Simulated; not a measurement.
# CCl2F2: a trial structure relaxed, part 2 of 2

Aim: relax CCl2F2 from this start, ThCr2Si2 type (I4/mmm, No. 139), and see where it ends.

DFT PBE, scalar-relativistic, plane waves, PAW. Earlier steps stand in the parts before.

## 4. Full relaxation

input.yaml reads:

```yaml
crystal:
  lattice:
    - [-1.6599274804, 1.6599274804, 8.1664387842]
    - [1.6599274804, -1.6599274804, 8.1664387842]
    - [1.6599274804, 1.6599274804, -8.1664387842]
  atoms:
    - { symbol: C, position: [0.0, 0.0, 0.0] }
    - { symbol: Cl, position: [0.25, 0.75, 0.5] }
    - { symbol: Cl, position: [0.75, 0.25, 0.5] }
    - { symbol: F, position: [0.5721979615, 0.5721979615, 0.0] }
    - { symbol: F, position: [0.4278020385, 0.4278020385, 0.0] }
basis:
  ecutwfc: 420
kpoints:
  mp_grid: { grid: [16, 16, 16] }
hamiltonian:
  xc: pbe
scf:
  occupations: { method: gaussian, width: 0.1 }
output:
  forces: true
  stress: true
  eigenvalues: true
relax:
  adjacent_minimum: "off"
  f_tol: 0.01
  max_steps: 80
  cell: { stress_tol: 0.05 }
```

Launch:

```
$ dft run input.yaml --threads 1 --pin off --max-ram 2560MiB --backend cpu --events-out ev --progress --plain --runs-dir out
```

Log:

```text
Warning: RAYON_NUM_THREADS=1 ignored (pool sized by the plan → 1); use --threads N
basis.fft_grid_basis auto: the FFT boxes are laid along the combinations [[1, 0, 1], [0, 1, 1], [0, 0, 1]] of the cell's own vectors, 3.320, 3.320 and 8.497 Å long. The dense box has 24×24×60 points. Along the cell's own vectors, as sized, it would have 60×60×60, 6.25 times as many. Of the 16 symmetry operations that the crystal satisfies within crystal.symmetry.tolerance (time reversal apart; of a slab, those that keep its plane) the dense box along the cell's own vectors carries 16, and the one as laid loses 12 of those. basis.fft_grid_basis: typed keeps the cell's own vectors: state it where this run's energies or levels are differenced outside the engine with another run's, or held beside a run that keeps those vectors.
Engine: dft, aarch64-unknown-linux-gnu
Pseudopotentials: kind: paw
Pseudopotential: C, paw, valence charge 4, recommended cutoff 420 eV (normal), C.paw
Pseudopotential: Cl, paw, valence charge 7, recommended cutoff 420 eV (normal), Cl.paw
Pseudopotential: F, paw, valence charge 7, recommended cutoff 420 eV (normal), F.paw
Functional definition: PBE
  parameter kappa = 0.804
  parameter beta = 0.06672455060314922
  exchange = pbe_x(kappa = kappa, mu = beta*pi^2/3)
  correlation = pbe_c(beta = beta)
Crystal: 5 atoms, lattice volume = 90.006 Å³
Basis set: ecut = 420 eV, 1759 PW (Γ), FFT grids on a1+a3, a2+a3, a3, exchange–correlation on 48×48×120 points (8 copies of the dense FFT grid, shifted against one another)
Bands: 21, of which v1, the nominal top of the filled ones, is band 16 counted from 1 (15 counted from 0)
Symmetry: 16 space group operations
Space group: I4/mmm (ITA 139), of the structure as read, at distance tolerance 4.5e-5 Å
k-points: 349 of 4096
Non-local potential: C, projectors of the file, l = 0: 2, l = 1: 2, l = 2: 1
Non-local potential: Cl, projectors of the file, l = 0: 2, l = 1: 2, l = 2: 2
Non-local potential: F, projectors of the file, l = 0: 2, l = 1: 2, l = 2: 1
PAW form: soft (Blöchl's): semilocal exchange-correlation on the pseudo side does not see the compensation charge
PAW one-centre angular grid: C, 110 points (default); XC on 64 Gauss nodes
PAW one-centre angular grid: Cl, 110 points (default); XC on 64 Gauss nodes
PAW one-centre angular grid: F, 110 points (default); XC on 64 Gauss nodes
Initial density: superposition of atomic densities (neutral atoms: chi_scale 0, normalization atom), corrected by the library's trained network
Initial wavefunctions: pseudopotential atomic-orbital guess
Functional: x = pbe(κ = 0.804, μ = 0.2195149727645171), c = pbe(β = 0.06672455060314922)
SCF iter   1: F=—  HF=-4014.215821 eV  |F-HF|=—  |Δ(HF+E_count)|=         —  Δρ=1.49e-2  dr2=8.31e-1  ethr=1.77e-3  ⟨swp⟩=7.2  Hψ=38518  notcnv=0
preconditioner: auto → LDOS  [metal: Δε(μ)=0.012 eV  Ē_g=9.383 eV  σ=0.100 eV  W_gap=0.07  n_scr=20 (ndim 8)  ℏωp=22.1 eV  f_vac=0.090  D(μ)=1.24/eV (n_scr^D=4)  β→1.0]
SCF iter   2: F=—  HF=-4014.154073 eV  |F-HF|=—  |Δ(HF+E_count)|=   6.17e-2  Δρ=8.55e-3  dr2=2.53e-1  ethr=1.77e-3  ⟨swp⟩=1.8  Hψ=10626  notcnv=0  defer=123
SCF iter   3: F=—  HF=-4014.136335 eV  |F-HF|=—  |Δ(HF+E_count)|=   1.77e-2  Δρ=1.89e-3  dr2=2.66e-3  ethr=7.92e-4  ⟨swp⟩=1.6  Hψ=8356  notcnv=0  defer=142
SCF iter   4: F=—  HF=-4014.136095 eV  |F-HF|=—  |Δ(HF+E_count)|=   2.40e-4  Δρ=6.25e-4  dr2=4.77e-4  ethr=8.30e-6  ⟨swp⟩=1.6  Hψ=10846  notcnv=0  defer=69
SCF iter   5: F=—  HF=-4014.136118 eV  |F-HF|=—  |Δ(HF+E_count)|=   2.31e-5  Δρ=1.57e-4  dr2=1.01e-5  ethr=1.49e-6  ⟨swp⟩=1.0  Hψ=7234  notcnv=0  defer=69
SCF iter   6: F=—  HF=-4014.135999 eV  |F-HF|=—  |Δ(HF+E_count)|=   1.19e-4  Δρ=4.06e-5  dr2=1.90e-6  ethr=3.15e-8  ⟨swp⟩=2.0  Hψ=12765  notcnv=0  defer=69
SCF iter   7: F=—  HF=-4014.135999 eV  |F-HF|=—  |Δ(HF+E_count)|=   2.83e-7  Δρ=9.70e-6  dr2=3.55e-7  ethr=5.93e-9  ⟨swp⟩=1.2  Hψ=7295  notcnv=0  defer=69
SCF iter   8: F=-4014.135999 eV  HF=-4014.135999 eV  |F-HF|=8.28e-9  |Δ(HF+E_count)|=   6.33e-9  Δρ=3.60e-6  dr2=1.52e-8  ethr=3.13e-10  ⟨swp⟩=5.3  Hψ=25165  notcnv=0
SCF 1 converged in 8 iterations: F = -4014.135999 eV  dr2 = 1.52e-8
relax step   1: F+E_penalty+E_count = -4014.13599937 eV  Δ(F+E_penalty+E_count) = +0.000e0 eV  max|allowed force component| = 1.537e-2 eV/Å  Δτ_max = 0.0000 Å  P = -0.130 GPa  Ω = 90.006 Å³  (8 SCF iters, dr2 threshold 1.00e-7 eV, accepted)
Crystal: 5 atoms, lattice volume = 90.054 Å³
Basis set: ecut = 420 eV, 1783 PW (Γ), FFT grids on a1+a3, a2+a3, a3, exchange–correlation on 48×48×120 points (8 copies of the dense FFT grid, shifted against one another)
Initial density: handed on by an earlier stage of this run
Initial wavefunctions: those handed on with the density
iter 1 solved again at ethr=3.72e-7 eV; its pass at ethr=3.10e-3 eV (dr2=1.19e-4 eV) is discarded
SCF iter   1: F=—  HF=-4014.136300 eV  |F-HF|=—  |Δ(HF+E_count)|=         —  Δρ=3.00e-4  dr2=9.75e-5  ethr=3.72e-7  ⟨swp⟩=2.8  Hψ=41317  notcnv=0
preconditioner: auto → LDOS  [metal: Δε(μ)=0.005 eV  Ē_g=9.349 eV  σ=0.100 eV  W_gap=0.03  n_scr=20 (ndim 8)  ℏωp=22.1 eV  f_vac=0.090  D(μ)=2.79/eV (n_scr^D=22)  β→1.0]
SCF iter   2: F=—  HF=-4014.136160 eV  |F-HF|=—  |Δ(HF+E_count)|=   1.39e-4  Δρ=1.39e-4  dr2=2.33e-5  ethr=3.05e-7  ⟨swp⟩=2.0  Hψ=11699  notcnv=0
SCF iter   3: F=—  HF=-4014.136158 eV  |F-HF|=—  |Δ(HF+E_count)|=   2.60e-6  Δρ=7.00e-5  dr2=4.41e-6  ethr=7.27e-8  ⟨swp⟩=2.3  Hψ=10032  notcnv=0
SCF iter   4: F=-4014.136157 eV  HF=-4014.136157 eV  |F-HF|=1.06e-7  |Δ(HF+E_count)|=   4.31e-7  Δρ=1.08e-5  dr2=1.36e-7  ethr=5.97e-10  ⟨swp⟩=3.0  Hψ=25607  notcnv=0
SCF 2 converged in 4 iterations: F = -4014.136157 eV  dr2 = 1.36e-7
relax step   2: F+E_penalty+E_count = -4014.13615733 eV  Δ(F+E_penalty+E_count) = -1.580e-4 eV  max|allowed force component| = 2.386e-2 eV/Å  Δτ_max = 0.0012 Å  P = -0.056 GPa  Ω = 90.054 Å³  energy of the carried Pulay correction = -9.443e-5 eV  (4 SCF iters, dr2 threshold 1.91e-7 eV, accepted)
Crystal: 5 atoms, lattice volume = 90.081 Å³
iter 1 solved again at ethr=1.37e-6 eV; its pass at ethr=3.10e-3 eV (dr2=4.39e-4 eV) is discarded
SCF iter   1: F=—  HF=-4014.136340 eV  |F-HF|=—  |Δ(HF+E_count)|=         —  Δρ=5.21e-4  dr2=4.52e-4  ethr=1.37e-6  ⟨swp⟩=1.3  Hψ=35948  notcnv=0
preconditioner: auto → LDOS  [metal: Δε(μ)=0.004 eV  Ē_g=9.354 eV  σ=0.100 eV  W_gap=0.02  n_scr=20 (ndim 8)  ℏωp=22.1 eV  f_vac=0.090  D(μ)=2.79/eV (n_scr^D=22)  β→1.0]
SCF iter   2: F=—  HF=-4014.136314 eV  |F-HF|=—  |Δ(HF+E_count)|=   2.61e-5  Δρ=2.63e-4  dr2=5.18e-5  ethr=1.37e-6  ⟨swp⟩=2.2  Hψ=11441  notcnv=0
SCF iter   3: F=—  HF=-4014.136188 eV  |F-HF|=—  |Δ(HF+E_count)|=   1.26e-4  Δρ=1.54e-4  dr2=2.24e-5  ethr=1.62e-7  ⟨swp⟩=2.0  Hψ=11217  notcnv=0
SCF iter   4: F=—  HF=-4014.136185 eV  |F-HF|=—  |Δ(HF+E_count)|=   2.81e-6  Δρ=4.53e-5  dr2=2.10e-6  ethr=7.00e-8  ⟨swp⟩=1.0  Hψ=7329  notcnv=0
SCF iter   5: F=—  HF=-4014.136185 eV  |F-HF|=—  |Δ(HF+E_count)|=   1.87e-7  Δρ=7.83e-6  dr2=6.32e-8  ethr=6.56e-9  ⟨swp⟩=1.0  Hψ=7329  notcnv=0
SCF iter   6: F=-4014.136185 eV  HF=-4014.136185 eV  |F-HF|=4.38e-10  |Δ(HF+E_count)|=  5.65e-10  Δρ=7.79e-7  dr2=7.25e-10  ethr=1.11e-10  ⟨swp⟩=4.0  Hψ=21505  notcnv=0
SCF 3 converged in 6 iterations: F = -4014.136185 eV  dr2 = 7.25e-10
relax step   3: F+E_penalty+E_count = -4014.13618509 eV  Δ(F+E_penalty+E_count) = -2.776e-5 eV  max|allowed force component| = 1.789e-3 eV/Å  Δτ_max = 0.0034 Å  P = -0.014 GPa  Ω = 90.081 Å³  energy of the carried Pulay correction = -1.459e-4 eV  (6 SCF iters, dr2 threshold 3.56e-8 eV, accepted)
Initial wavefunctions: pseudopotential atomic-orbital guess (no wavefunctions were taken with the density)
iter 1 solved again at ethr=6.75e-8 eV; its pass at ethr=3.10e-3 eV (dr2=2.16e-5 eV) is discarded
SCF iter   1: F=—  HF=-4014.136554 eV  |F-HF|=—  |Δ(HF+E_count)|=         —  Δρ=2.48e-5  dr2=7.70e-8  ethr=6.75e-8  ⟨swp⟩=3.0  Hψ=59318  notcnv=0
preconditioner: auto → LDOS  [metal: Δε(μ)=0.004 eV  Ē_g=9.354 eV  σ=0.100 eV  W_gap=0.03  n_scr=20 (ndim 8)  ℏωp=22.1 eV  f_vac=0.090  D(μ)=2.79/eV (n_scr^D=22)  β→1.0]
SCF iter   2: F=—  HF=-4014.136435 eV  |F-HF|=—  |Δ(HF+E_count)|=   1.18e-4  Δρ=1.61e-5  dr2=2.08e-7  ethr=2.41e-10  ⟨swp⟩=2.2  Hψ=13112  notcnv=0
SCF iter   3: F=—  HF=-4014.136435 eV  |F-HF|=—  |Δ(HF+E_count)|=   6.66e-9  Δρ=3.03e-6  dr2=4.10e-9  ethr=2.41e-10  ⟨swp⟩=2.3  Hψ=11636  notcnv=0
SCF iter   4: F=—  HF=-4014.136435 eV  |F-HF|=—  |Δ(HF+E_count)|=   6.68e-9  Δρ=7.92e-7  dr2=4.92e-10  ethr=1.28e-11  ⟨swp⟩=2.0  Hψ=12737  notcnv=0
SCF iter   5: F=-4014.136435 eV  HF=-4014.136435 eV  |F-HF|=2.14e-11  |Δ(HF+E_count)|=  2.56e-10  Δρ=2.37e-7  dr2=3.89e-11  ethr=1.00e-12  ⟨swp⟩=2.8  Hψ=25298  notcnv=0
SCF 4 converged in 5 iterations: F = -4014.136435 eV  dr2 = 3.89e-11
relax step   4: F+E_penalty+E_count = -4014.13643507 eV  Δ(F+E_penalty+E_count) = -2.500e-4 eV  max|allowed force component| = 1.787e-3 eV/Å  Δτ_max = 0.0000 Å  P = -0.009 GPa  Ω = 90.081 Å³  stress off target by 4.83e-2 GPa  SCF on the basis re-selected at this cell (its energy is not comparable with the rows above)  (5 SCF iters)
basis re-selected at this cell: Δ(F+E_penalty+E_count) = -2.500e-4 eV, ΔP = +0.005 GPa vs the last step (what re-selecting the basis moved, of the pressure what is left beyond the Pulay correction that the steps carried, after the strain that the cell walked since its last selection, with what the two solves' SCF thresholds leave and, on support functions, any second-order correction that the steps lacked; it is no measure of the basis error at this ecutwfc). This SCF's stress stands 4.83e-2 GPa from its target on what of the cell is left free (relax.cell.stress_tol is 5.00e-2 GPa) and its largest allowed force component is 1.79e-3 eV/Å (relax.f_tol is 1.00e-2 eV/Å): within both
SCF converged after 5 iterations
Free energy (F): -4014.136435 eV
Harris-Foulkes:  -4014.136435 eV  (|F-HF|=2.14e-11)
Internal energy: -4014.122499 eV  (E = F + TS)
E sigma→0 (E₀):  -4014.129467 eV
Entropy (-TS):   -0.013936 eV (-2.787 meV/atom)
Fermi energy:    1.489091 eV
--- Per-component energies (eV) ---
  E_band       = -180.760267
  E_kinetic    = 789.743711
  E_local      = -1908.818322  (includes V_loc(G=0)·N_el)
  E_nonlocal   = 234.578697
  E_hartree    = 661.076137
  E_xc         = -411.988555
  E_vxc        = -494.669247  (∫ρ·V_xc dr)
  E_paw        = -1811.721578  (= ΣΔE_a)
  E_vpaw       = -123.751773  (= ΣTr[D̂ρ^β])
  E_aug_tail   = 0.004204  (compensation charges beyond the density's cutoff)
  E_ewald      = -1566.996794
  E_smearing   = -0.013936  (= −TS)
  E_closure    = 0.000000  (closes the sum)
  Σ components = -4014.136435   (vs F -4014.136435, Δ=0.00e0)
--- Forces (eV/Å), atoms counted from 1 ---
  atom   1  C      0.00000000    -0.00000000     0.00000000
  atom   2  Cl    -0.00000000    -0.00000000     0.00000000
  atom   3  Cl    -0.00000000     0.00000000     0.00000000
  atom   4  F     -0.00000000     0.00000000    -0.00178739
  atom   5  F      0.00000000    -0.00000000     0.00178739
  max |Σ_I F_I| component: 6.51e-19 eV/Å
--- Stress (GPa, compression-positive) ---
       -0.036962       0.000000       0.000000
        0.000000      -0.036962       0.000000
        0.000000       0.000000       0.048276
  P = ⅓ Tr σ = -0.0085 GPa (-0.085 kbar)
--- Band table (eV; the first three rows and the last of 349) ---
  k-point 0: bands = ["-19.2093", "-18.7881", "-17.6392", "-10.7741", "-7.6933", "-5.0400", "-5.0400", "-4.0249", "-0.8304", "-0.7393", "-0.7393", "-0.0006", "-0.0006", "0.6044", "0.9812", "1.2037", "2.5643", "2.5643", "3.2087", "3.2087", "5.9569"]
  k-point 1: bands = ["-19.2024", "-18.7839", "-17.5566", "-11.0318", "-7.6886", "-5.1750", "-4.6298", "-3.9523", "-0.9671", "-0.7882", "-0.5474", "-0.1312", "-0.0192", "0.6394", "0.8658", "1.3224", "2.4484", "2.5112", "2.5438", "3.2597", "6.2727"]
  k-point 2: bands = ["-19.1832", "-18.7722", "-17.3113", "-11.6364", "-7.6684", "-5.5306", "-3.7380", "-3.5722", "-1.0704", "-0.9270", "-0.3682", "-0.3217", "-0.0725", "0.5594", "0.6812", "0.9109", "1.5708", "2.1732", "2.4917", "3.4087", "7.1693"]
  k-point 348: bands = ["-19.2055", "-18.7944", "-17.6365", "-10.7741", "-7.6934", "-5.0401", "-5.0401", "-4.0513", "-0.7356", "-0.7356", "-0.6493", "-0.0048", "-0.0048", "0.4902", "0.9813", "1.1100", "2.5651", "2.5651", "3.2083", "3.2083", "5.9489"]
--- Relaxed structure (3 steps of the walk, 3 accepted, 1 SCFs on fresh bases) ---
  F+E_penalty+E_count = -4014.13643507 eV   max|allowed force component| = 1.787e-3 eV/Å   (the final SCF, on the basis selected at the relaxed cell)
  cell:  # Å, volume = 90.0809 Å³
    - [-1.6577673913912594, 1.6577673913912594, 8.194560045232372]
    - [1.6577673913912594, -1.6577673913912594, 8.194560045232372]
    - [1.6577673913912594, 1.6577673913912594, -8.194560045232372]
  atoms:
    - { symbol: C, position: [-1.0621052344952721e-20, -1.0621052344952713e-20, 1.2237005906616069e-36] }
    - { symbol: Cl, position: [0.25000000000000006, 0.75, 0.5] }
    - { symbol: Cl, position: [0.75, 0.25000000000000006, 0.5] }
    - { symbol: F, position: [0.5720667541438313, 0.5720667541438313, 1.7451222239018893e-35] }
    - { symbol: F, position: [0.42793324585616854, 0.42793324585616854, 4.3853913517956225e-36] }
```

Wall time 2.1 min (1 thread of Arm Neoverse V2, shared host); peak memory 0.75 GiB.

The steps of the relaxation:

| step | E - E(step 1) (eV/cell) | largest force component (eV/Å) | pressure (GPa) | volume (Å³) |
| --- | --- | --- | --- | --- |
| 1 | 0.0000 | 0.0154 | -0.13 | 90.01 |
| 2 | -0.0002 | 0.0239 | -0.06 | 90.05 |
| 3 | -0.0002 | 0.0018 | -0.01 | 90.08 |
| 4 | -0.0004 | 0.0018 | -0.01 | 90.08 |

Step 1 is the start. Step 4 repeats the geometry before it on a plane-wave basis chosen anew for that cell, so its energy need not be comparable with the rows above.

Lengths and angles in the start's conventional setting:

|  | before | after | change |
| --- | --- | --- | --- |
| a (Å) | 3.320 | 3.316 | -0.1 % |
| b (Å) | 3.320 | 3.316 | -0.1 % |
| c (Å) | 16.333 | 16.389 | +0.3 % |
| volume (Å³/atom) | 18.00 | 18.02 | +0.1 % |
| shortest distance (Å) | 2.347 | 2.344 | -0.1 % |
| space group (0.01 Å) | I4/mmm | I4/mmm | same |

The run keeps the 16 symmetry operations of the start, so it could not have lowered the symmetry.

## 5. Changed: ecutwfc 51.4 Ry, chi_scale 0.0

input.yaml reads:

```yaml
crystal:
  lattice:
    - [-1.6577673914, 1.6577673914, 8.1945600452]
    - [1.6577673914, -1.6577673914, 8.1945600452]
    - [1.6577673914, 1.6577673914, -8.1945600452]
  atoms:
    - { symbol: C, position: [0.0, 0.0, 0.0] }
    - { symbol: Cl, position: [0.25, 0.75, 0.5] }
    - { symbol: Cl, position: [0.75, 0.25, 0.5] }
    - { symbol: F, position: [0.5720667541, 0.5720667541, 0.0] }
    - { symbol: F, position: [0.4279332459, 0.4279332459, 0.0] }
basis:
  ecutwfc: "51.4 Ry"
kpoints:
  mp_grid: { grid: [16, 16, 16] }
hamiltonian:
  xc: pbe
scf:
  occupations: { method: gaussian, width: 0.1 }
  initial_density: { chi_scale: 0.0 }
output:
  forces: true
  eigenvalues: true
  stress: true
```

Launch:

```
$ dft run input.yaml --threads 1 --pin off --max-ram 2560MiB --backend cpu --events-out ev --progress --plain --runs-dir out
```

Log (excerpt; [...] marks lines left out):

```text
Warning: RAYON_NUM_THREADS=1 ignored (pool sized by the plan → 1); use --threads N
[...]
[... 5 set-up lines as earlier in the session ...]
[...]
Crystal: 5 atoms, lattice volume = 90.081 Å³
Basis set: ecut = 699.3326265218916 eV, 3763 PW (Γ), FFT grids on a1+a3, a2+a3, a3, exchange–correlation on 60×60×150 points (8 copies of the dense FFT grid, shifted against one another)
Bands: 21, of which v1, the nominal top of the filled ones, is band 16 counted from 1 (15 counted from 0)
[... 2 set-up lines as earlier in the session ...]
k-points: 349 of 4096
[...]
SCF converged after 14 iterations
Free energy (F): -4014.150476 eV
[...]
E sigma→0 (E₀):  -4014.143509 eV
Entropy (-TS):   -0.013935 eV (-2.787 meV/atom)
Fermi energy:    1.489113 eV
[...]
--- Forces (eV/Å), atoms counted from 1 ---
  atom   1  C      0.00000000     0.00000000    -0.00000000
  atom   2  Cl     0.00000000     0.00000000     0.00000000
  atom   3  Cl     0.00000000     0.00000000     0.00000000
  atom   4  F     -0.00000000     0.00000000    -0.00007593
  atom   5  F     -0.00000000     0.00000000     0.00007593
[...]
--- Stress (GPa, compression-positive) ---
       -0.026961       0.000000       0.000000
        0.000000      -0.026961       0.000000
        0.000000       0.000000       0.061794
  P = ⅓ Tr σ = 0.0026 GPa (0.026 kbar)
--- Band table (eV; the first three rows and the last of 349) ---
  k-point 0: bands = ["-19.2079", "-18.7866", "-17.6391", "-10.7740", "-7.6910", "-5.0399", "-5.0399", "-4.0249", "-0.8305", "-0.7383", "-0.7383", "0.0007", "0.0007", "0.6039", "0.9812", "1.2036", "2.5644", "2.5644", "3.2087", "3.2087", "5.9567"]
[...]
```

Wall time 80 s (1 thread of Arm Neoverse V2, shared host); peak memory 1.1 GiB.

| run | ending | energy change | pressure (GPa) | gap (eV) | force (eV/Å) | cycles | time |
| --- | --- | --- | --- | --- | --- | --- | --- |
| step 4 | converged | 0 | 0.0 | 0.00 | 0.00 | - | 2.1 min |
| variant | converged | -2.8 meV/atom | 0.0 | 0.00 | 0.00 | 14 | 80 s |

Changing the cutoff and start moves the energy by -2.8 meV/atom. More plane waves (699.333 against 420 eV) lower the energy, so the reference carries at least that much basis error.

## 6. Results

What follows sums up all 2 parts. Changes of volume or cell count from the first structure of part 1.

Formation energies count from the elements, computed with the same settings in runs not shown here.

| quantity | value |
| --- | --- |
| cell (conventional) | a = 3.316 Å, b = 3.316 Å, c = 16.389 Å, α = 90.00°, β = 90.00°, γ = 90.00° |
| space group | I4/mmm (No. 139) |
| volume | 18.02 Å³/atom |
| gap on the mesh | none (metal) |
| formation energy from the elements | +1.378 eV/atom |

**Reading.** The space group stayed I4/mmm, and from the first guess the volume went from 19.82 to 18.02 Å³/atom. The formation energy of +1.38 eV/atom is positive, so the elements lie lower than this structure; another structure of the compound can lie lower. Spin polarisation is off in the runs that give these values; a magnetic solution could lie lower.
